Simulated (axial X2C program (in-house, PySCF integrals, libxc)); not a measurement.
# A two-component session on SrK: properties at the nuclei

Wanted for SrK: properties at the nuclei, at the two-component level.

Computed with an in-house X2C program for linear molecules on PySCF integrals. Level: two-component X2C with atomic mean-field terms, Sr dyall-cv3z, K dyall-cv3z.

All values are calculated.

## 1. Input

task.json

```json
{"zs": [38, 19], "q": 0, "bas": ["dyall-cv3z", "dyall-cv3z"], "r0": 3.81, "levels": ["PBE0", "HF", "PBE50", "r2SCAN", "TPSSh"], "nst": 3}
```

Keys: zs atomic numbers; q charge; bas basis sets; r0 starting distance in Å; levels methods (HF also brings MP2); nst determinants followed.

Run with:

```
$ python soeom.py task.json out
```

Nuclei are Gaussian, cores are contracted, and the Gaunt term is on.

## 2. Expectation values, lowest determinant

R = 4.459 Å. State: Ω = 1/2 (unpaired: ω = 1/2).

Output of the PBE0 run:

```text
two-component X2C + atomic mean field  PBE0
basis functions 231  fitting functions 1049  grid points 5812
iter        total energy     max residual
   1      -3779.760325850     9.90e-05
   2      -3779.760325851     4.07e-05
   3      -3779.760325866     4.86e-06
   4      -3779.760325867     2.11e-06
converged
one-electron -5392.81063058  Coulomb 1667.82465045  exact exchange -34.19021653  xc functional -104.82316214  nuclear repulsion 85.68422209  atomic mean-field constant -1.44518916
```

The highest occupied spinor is 53% K s, 29% Sr p, 11% Sr s.

| level | Eeff magnitude (GV/cm) | Ws magnitude Sr (kHz) | A∥/gI Sr (MHz) | qzz Sr (a.u.) | A∥/gI K (MHz) | qzz K (a.u.) | μ (D) |
| --- | --- | --- | --- | --- | --- | --- | --- |
| PBE0 | 1.28 | 1.16 | 252 | -0.43 | 660 | -0.06 | 1.74 |
| HF | 2.98 | 2.74 | 187 | -0.51 | 598 | -0.05 | -0.01 |
| PBE50 | 1.6 | 1.44 | 251 | -0.46 | 640 | -0.06 | 2.19 |
| r2SCAN | 1.63 | 1.45 | 232 | -0.48 | 686 | -0.07 | 2.30 |
| TPSSh | 1.37 | 1.22 | 322 | -0.53 | 562 | -0.07 | 2.25 |

Eeff is the effective electric field on the electron dipole moment in this Ω state and Ws the scalar–pseudoscalar constant (defined with the proton number Z and per Ω); A∥ is the parallel hyperfine constant, which follows by multiplying with the nuclear g factor gI = μI/(I μN); qzz is the electric field gradient, eQq0 = 234.96 MHz × Q/barn × qzz; μ is positive if K is the positive end. The operators were transformed with the bare-nucleus X2C matrices.

## 3. Expectation values, a higher determinant

R = 4.459 Å. State: Ω = 3/2 (unpaired: ω = 3/2), 0.90 eV above the lowest in the PBE0 search for states (made at or near this distance, with looser thresholds).

Output of the PBE0 run:

```text
two-component X2C + atomic mean field  PBE0
basis functions 231  fitting functions 1049  grid points 5812
iter        total energy     max residual
   1      -3779.727390099     3.55e-05
   2      -3779.727390131     4.30e-05
   3      -3779.727390174     1.71e-05
   4      -3779.727390199     1.17e-05
   5      -3779.727390205     8.10e-06
converged
one-electron -5392.40877087  Coulomb 1667.44707975  exact exchange -34.18859850  xc functional -104.81613351  nuclear repulsion 85.68422209  atomic mean-field constant -1.44518916
```

The highest occupied spinor is 42% K p, 41% Sr p, 9% Sr d.

| level | Eeff magnitude (GV/cm) | Ws magnitude Sr (kHz) | A∥/gI Sr (MHz) | qzz Sr (a.u.) | A∥/gI K (MHz) | qzz K (a.u.) | μ (D) |
| --- | --- | --- | --- | --- | --- | --- | --- |
| PBE0 | 0.887 | 0.288 | -169 | 0.23 | 41.9 | 0.03 | 4.92 |
| HF | 2.93 | 0.922 | -358 | -0.34 | 84.8 | 0.01 | 5.64 |
| PBE50 | 1.31 | 0.421 | -237 | 0.21 | 54.1 | 0.01 | 5.50 |
| r2SCAN | 1.81 | 0.577 | -314 | 0.03 | 83.5 | 0.01 | 5.14 |
| TPSSh | 0.988 | 0.322 | -121 | 0.20 | 32.6 | 0.02 | 5.03 |

## 4. Expectation values, a higher determinant

R = 4.459 Å. State: Ω = 5/2 (unpaired: 2 × ω = 1/2, ω = 3/2), 1.56 eV above the lowest in the PBE0 search for states (made at or near this distance, with looser thresholds).

Output of the PBE0 run:

```text
two-component X2C + atomic mean field  PBE0
basis functions 231  fitting functions 1049  grid points 5812
iter        total energy     max residual
   1      -3779.703023636     5.12e-05
   2      -3779.703023637     3.62e-06
converged
one-electron -5392.02488272  Coulomb 1667.10736849  exact exchange -34.19899688  xc functional -104.82554545  nuclear repulsion 85.68422209  atomic mean-field constant -1.44518916
```

The highest occupied spinor is 59% Sr p, 20% K p, 12% Sr d.

| level | Eeff magnitude (GV/cm) | Ws magnitude Sr (kHz) | A∥/gI Sr (MHz) | qzz Sr (a.u.) | A∥/gI K (MHz) | qzz K (a.u.) | μ (D) |
| --- | --- | --- | --- | --- | --- | --- | --- |
| PBE0 | 0.888 | 0.136 | 626 | -0.18 | 130 | 0.01 | 2.61 |
| HF | 1 | 0.158 | 572 | -0.24 | 109 | -0.01 | 5.42 |
| PBE50 | 0.931 | 0.144 | 614 | -0.18 | 122 | 0.00 | 3.94 |
| r2SCAN | 0.805 | 0.117 | 636 | -0.17 | 133 | 0.01 | 2.41 |
| TPSSh | 0.836 | 0.126 | 587 | -0.25 | 117 | 0.01 | 3.00 |

## 5. Outcome

```
                                  quantity                                     value
                              lowest state               Ω = 1/2 (unpaired: ω = 1/2)
              Eeff magnitude (GV/cm), PBE0                                      1.28
               Ws magnitude Sr (kHz), PBE0                                      1.16
                      A∥/gI Sr (MHz), PBE0                                       252
                       qzz Sr (a.u.), PBE0                                     -0.43
                              higher state               Ω = 3/2 (unpaired: ω = 3/2)
Eeff magnitude (GV/cm), PBE0, higher state                                     0.887
 Ws magnitude Sr (kHz), PBE0, higher state                                     0.288
        A∥/gI Sr (MHz), PBE0, higher state                                      -169
         qzz Sr (a.u.), PBE0, higher state                                      0.23
                              higher state  Ω = 5/2 (unpaired: 2 × ω = 1/2, ω = 3/2)
Eeff magnitude (GV/cm), PBE0, higher state                                     0.888
 Ws magnitude Sr (kHz), PBE0, higher state                                     0.136
        A∥/gI Sr (MHz), PBE0, higher state                                       626
         qzz Sr (a.u.), PBE0, higher state                                     -0.18
```

In words: In the first state, the effective field runs from 1.28 to 2.98 GV/cm over the mean-field levels, so the levels don't agree on it. The expectation values come from single determinants. Eeff is the effective electric field on the electron dipole moment in this Ω state and Ws the scalar–pseudoscalar constant (defined with the proton number Z and per Ω); A∥ is the parallel hyperfine constant, which follows by multiplying with the nuclear g factor gI = μI/(I μN); qzz is the electric field gradient, eQq0 = 234.96 MHz × Q/barn × qzz; μ is positive if K is the positive end. The operators were transformed with the bare-nucleus X2C matrices.

Timing: 3 timed runs behind this (inputs of 2 atoms) took 6.6 to 6.7 s of wall time each, on one thread of Arm Neoverse V2. The hosts were shared with other jobs.
